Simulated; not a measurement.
# KPd (CsCl type): how the settings move a relaxation

Aim: see which settings change the result for KPd (CsCl type), by how much, and at what cost.

Computed with an electronic-structure code (reference: DFT, PBEsol, PAW with the program's default frozen-core files, scalar-relativistic, unless a step's input says otherwise).

## (1) The structure to begin with

The structure is cubic, space group Pm-3m (No. 221). The conventional cell has a = 4.360 Å, b = 4.360 Å, c = 4.360 Å, α = 90.00°, β = 90.00°, γ = 90.00°. Around K (site symmetry m-3m) lie 8 Pd at 3.78 Å. Pd (site symmetry m-3m) is surrounded by 8 K at 3.78 Å.

Structure file:

```cif
data_structure
_symmetry_space_group_name_H-M 'P 1'
_symmetry_Int_Tables_number 1
_cell_length_a 4.3599
_cell_length_b 4.3599
_cell_length_c 4.3599
_cell_angle_alpha 90.000
_cell_angle_beta 90.000
_cell_angle_gamma 90.000
_cell_volume 82.88
loop_
_atom_site_label
_atom_site_type_symbol
_atom_site_fract_x
_atom_site_fract_y
_atom_site_fract_z
_atom_site_occupancy
K1 K 0.00000 0.00000 0.00000 1
Pd1 Pd 0.50000 0.50000 0.50000 1
```

## (2) Baseline

File input.yaml:

```yaml
crystal:
  lattice:
    - [4.3598976633, 0.0, 0.0]
    - [0.0, 4.3598976633, 0.0]
    - [0.0, 0.0, 4.3598976633]
  atoms:
    - { symbol: K, position: [0.0, 0.0, 0.0] }
    - { symbol: Pd, position: [0.5, 0.5, 0.5] }
kpoints:
  mp_grid: { grid: [10, 10, 10] }
scf:
  occupations: { method: fermi_dirac, width: 0.05 }
hamiltonian:
  xc: pbesol
  pseudopotentials: { kind: paw }
output:
  forces: true
  stress: true
relax:
  f_tol: 0.005
  max_steps: 50
  cell: {}
```

Launch:

```
> dft run input.yaml --threads 1 --pin off --max-ram 2048MiB --backend cpu --events-out ev --progress --plain --runs-dir out
```

The main lines of its log:

```text
[...]
Basis set: ecut = 420 eV, 1647 PW (Γ), exchange–correlation on 60×60×60 points (8 copies of the dense FFT grid, shifted against one another)
[...]
k-points: 56 of 1000
[...]
SCF iter   1: F=—  HF=-8421.009283 eV  |F-HF|=—  |Δ(HF+E_count)|=         —  Δρ=2.77e-3  dr2=2.65e-3  ethr=1.77e-3  ⟨swp⟩=5.7  Hψ=5045  notcnv=0
preconditioner: auto → LDOS  [metal: Δε(μ)=0.043 eV  Ē_g=9.176 eV  σ=0.050 eV  W_gap=0.21  n_scr=18 (ndim 8)  ℏωp=16.8 eV  f_vac=0.046  D(μ)=1.05/eV (n_scr^D=6)  β→1.0]
SCF iter   2: F=—  HF=-8421.011370 eV  |F-HF|=—  |Δ(HF+E_count)|=   2.09e-3  Δρ=8.02e-4  dr2=7.82e-4  ethr=9.81e-6  ⟨swp⟩=2.2  Hψ=2233  notcnv=0  defer=3
[...]
relax step   1: F+E_penalty+E_count = -8421.01137357 eV  Δ(F+E_penalty+E_count) = +0.000e0 eV  max|allowed force component| = 2.751e-29 eV/Å  Δτ_max = 0.0000 Å  P = -3.905 GPa  Ω = 82.876 Å³  (6 SCF iters, dr2 threshold 1.00e-7 eV, accepted)
[...]
Basis set: ecut = 420 eV, 1419 PW (Γ), exchange–correlation on 60×60×60 points (8 copies of the dense FFT grid, shifted against one another)
[...]
relax step   2: F+E_penalty+E_count = -8421.22012473 eV  Δ(F+E_penalty+E_count) = -2.088e-1 eV  max|allowed force component| = 6.626e-29 eV/Å  Δτ_max = 0.0000 Å  P = -3.991 GPa  Ω = 74.450 Å³  energy of the carried Pulay correction = +2.894e-4 eV  (8 SCF iters
[...]
Basis set: ecut = 420 eV, 1237 PW (Γ), exchange–correlation on 60×60×60 points (8 copies of the dense FFT grid, shifted against one another)
[...]
relax step   3: F+E_penalty+E_count = -8421.47952992 eV  Δ(F+E_penalty+E_count) = -2.594e-1 eV  max|allowed force component| = 3.852e-29 eV/Å  Δτ_max = 0.0000 Å  P = -3.609 GPa  Ω = 63.726 Å³  energy of the carried Pulay correction = +7.061e-4 eV  (7 SCF iters
[...]
Basis set: ecut = 420 eV, 1021 PW (Γ), exchange–correlation on 60×60×60 points (8 copies of the dense FFT grid, shifted against one another)
[...]
relax step   4: F+E_penalty+E_count = -8421.66135745 eV  Δ(F+E_penalty+E_count) = -1.818e-1 eV  max|allowed force component| = 9.861e-31 eV/Å  Δτ_max = 0.0000 Å  P = -1.935 GPa  Ω = 53.851 Å³  energy of the carried Pulay correction = +1.148e-3 eV  (7 SCF iters
[...]
Basis set: ecut = 420 eV, 949 PW (Γ), exchange–correlation on 60×60×60 points (8 copies of the dense FFT grid, shifted against one another)
[...]
relax step   5: F+E_penalty+E_count = -8421.69329726 eV  Δ(F+E_penalty+E_count) = -3.194e-2 eV  max|allowed force component| = 3.694e-29 eV/Å  Δτ_max = 0.0000 Å  P = +0.269 GPa  Ω = 48.514 Å³  energy of the carried Pulay correction = +1.414e-3 eV  (6 SCF iters
[...]
SCF iter   6: F=-8421.691943 eV  HF=-8421.691943 eV  |F-HF|=0.00e0  |Δ(HF+E_count)|=  1.46e-11  Δρ=4.25e-8  dr2=1.30e-12  ethr=1.00e-12  ⟨swp⟩=3.9  Hψ=3975  notcnv=0
[...]
relax step   7: F+E_penalty+E_count = -8421.69194317 eV  Δ(F+E_penalty+E_count) = +1.738e-3 eV  max|allowed force component| = 4.372e-30 eV/Å  Δτ_max = 0.0000 Å  P = -0.002 GPa  Ω = 49.000 Å³  stress off target by 1.55e-3 GPa  SCF on the basis re-selected at t
[...]
SCF converged after 6 iterations
Free energy (F): -8421.691943 eV
[...]
E sigma→0 (E₀):  -8421.689636 eV
[...]
Fermi energy:    8.753791 eV
[...]
  P = ⅓ Tr σ = -0.0016 GPa (-0.016 kbar)
--- Relaxed structure (6 steps of the walk, 6 accepted, 1 SCFs on fresh bases) ---
[...]
```

Wall time 19 s (1 thread of Arm Neoverse V2, shared host); peak memory 0.37 GiB.

## (3) Variant: eigensolver.kind davidson, preconditioner local_kerker, basis.precision f64

Edit input.yaml of step 2 so:

```diff
@@ -12,2 +12,4 @@
   occupations: { method: fermi_dirac, width: 0.05 }
+  eigensolver: { kind: davidson }
+  mixing: { preconditioner: local_kerker }
 hamiltonian:
@@ -22 +24,3 @@
   cell: {}
+basis:
+  precision: f64
```

Launch:

```
> dft run input.yaml --threads 1 --pin off --max-ram 2048MiB --backend cpu --events-out ev --progress --plain --runs-dir out
```

Standard output, shortened:

```text
[...]
Pseudopotentials: kind: paw
Pseudopotential: K, paw, valence charge 9, recommended cutoff 420 eV (normal)
Pseudopotential: Pd, paw, valence charge 18, recommended cutoff 420 eV (normal)
Functional definition: PBEsol
[...]
Crystal: 2 atoms, lattice volume = 82.876 Å³
Basis set: ecut = 420 eV, 1647 PW (Γ), exchange–correlation on 60×60×60 points (8 copies of the dense FFT grid, shifted against one another)
Bands: 18, of which v1, the nominal top of the filled ones, is band 14 counted from 1 (13 counted from 0)
Symmetry: 48 space group operations
Space group: Pm-3m (ITA 221), of the structure as read, at distance tolerance 4.4e-5 Å
k-points: 56 of 1000
[...]
SCF iter   1: F=—  HF=-8421.009292 eV  |F-HF|=—  |Δ(HF+E_count)|=         —  Δρ=2.80e-3  dr2=2.66e-3  ethr=1.77e-3  ⟨swp⟩=11.7  Hψ=4940  notcnv=0
[...]
relax step   1: F+E_penalty+E_count = -8421.01137356 eV  Δ(F+E_penalty+E_count) = +0.000e0 eV  max|allowed force component| = 5.913e-29 eV/Å  Δτ_max = 0.0000 Å  P = -3.905 GPa  Ω = 82.876 Å³  (6 SCF iters, dr2 threshold 1.00e-7 eV, accepted)
[...]
relax step   6: F+E_penalty+E_count = -8421.69368084 eV  Δ(F+E_penalty+E_count) = -3.769e-4 eV  max|allowed force component| = 4.142e-30 eV/Å  Δτ_max = 0.0000 Å  P = +0.004 GPa  Ω = 49.000 Å³  energy of the carried Pulay correction = +1.389e-3 eV  (5 SCF iters, dr2 threshold 1.77e-7 eV, accepted)
[...]
relax step   7: F+E_penalty+E_count = -8421.69194318 eV  Δ(F+E_penalty+E_count) = +1.738e-3 eV  max|allowed force component| = 8.415e-30 eV/Å  Δτ_max = 0.0000 Å  P = -0.002 GPa  Ω = 49.000 Å³  stress off target by 1.51e-3 GPa  SCF on the basis re-selected at this cell (its energy is not [...]
SCF converged after 6 iterations
Free energy (F): -8421.691943 eV
[...]
E sigma→0 (E₀):  -8421.689636 eV
Entropy (-TS):   -0.004614 eV (-2.307 meV/atom)
Fermi energy:    8.753810 eV
[...]
--- Forces (eV/Å), atoms counted from 1 ---
  atom   1  K      0.00000000    -0.00000000     0.00000000
  atom   2  Pd     0.00000000    -0.00000000    -0.00000000
[...]
--- Stress (GPa, compression-positive) ---
       -0.001514      -0.000000       0.000000
        0.000000      -0.001514      -0.000000
        0.000000      -0.000000      -0.001514
  P = ⅓ Tr σ = -0.0015 GPa (-0.015 kbar)
--- Relaxed structure (6 steps of the walk, 6 accepted, 1 SCFs on fresh bases) ---
  F+E_penalty+E_count = -8421.69194318 eV   max|allowed force component| = 8.415e-30 eV/Å   (the final SCF, on the basis selected at the relaxed cell)
  cell:  # Å, volume = 48.9998 Å³
    - [3.659301174184646, -4.365441207277734e-33, 1.5086451231033345e-33]
    - [-4.365441207277734e-33, 3.659301174184646, 0.0]
    - [-5.4568015090971685e-34, 0.0, 3.659301174184646]
  atoms:
    - { symbol: K, position: [-1.177966452790265e-34, -5.5217177475527145e-36, 2.208687099007694e-35] }
    - { symbol: Pd, position: [0.5, 0.5, 0.5] }
```

It took 22 s on 1 thread of Arm Neoverse V2, shared host; peak memory 0.35 GiB.

Energy and cycle count are those of the reference, so the change (solver, mixing and arithmetic precision) left the result and the number of cycles as they were.

## (4) Comparison

```csv
run,ending,energy change,pressure (GPa),gap (eV),force (eV/Å),cycles,time
reference,converged,0,0.0,0.00,0.00,45,19 s
"1: eigensolver.kind davidson, preconditioner local_kerker, basis.precision f64",converged,0.0 meV/atom,0.0,0.00,0.00,45,22 s
```

What this shows: Energy and cycle count are those of the reference, so the change (solver, mixing and arithmetic precision) left the result and the number of cycles as they were.
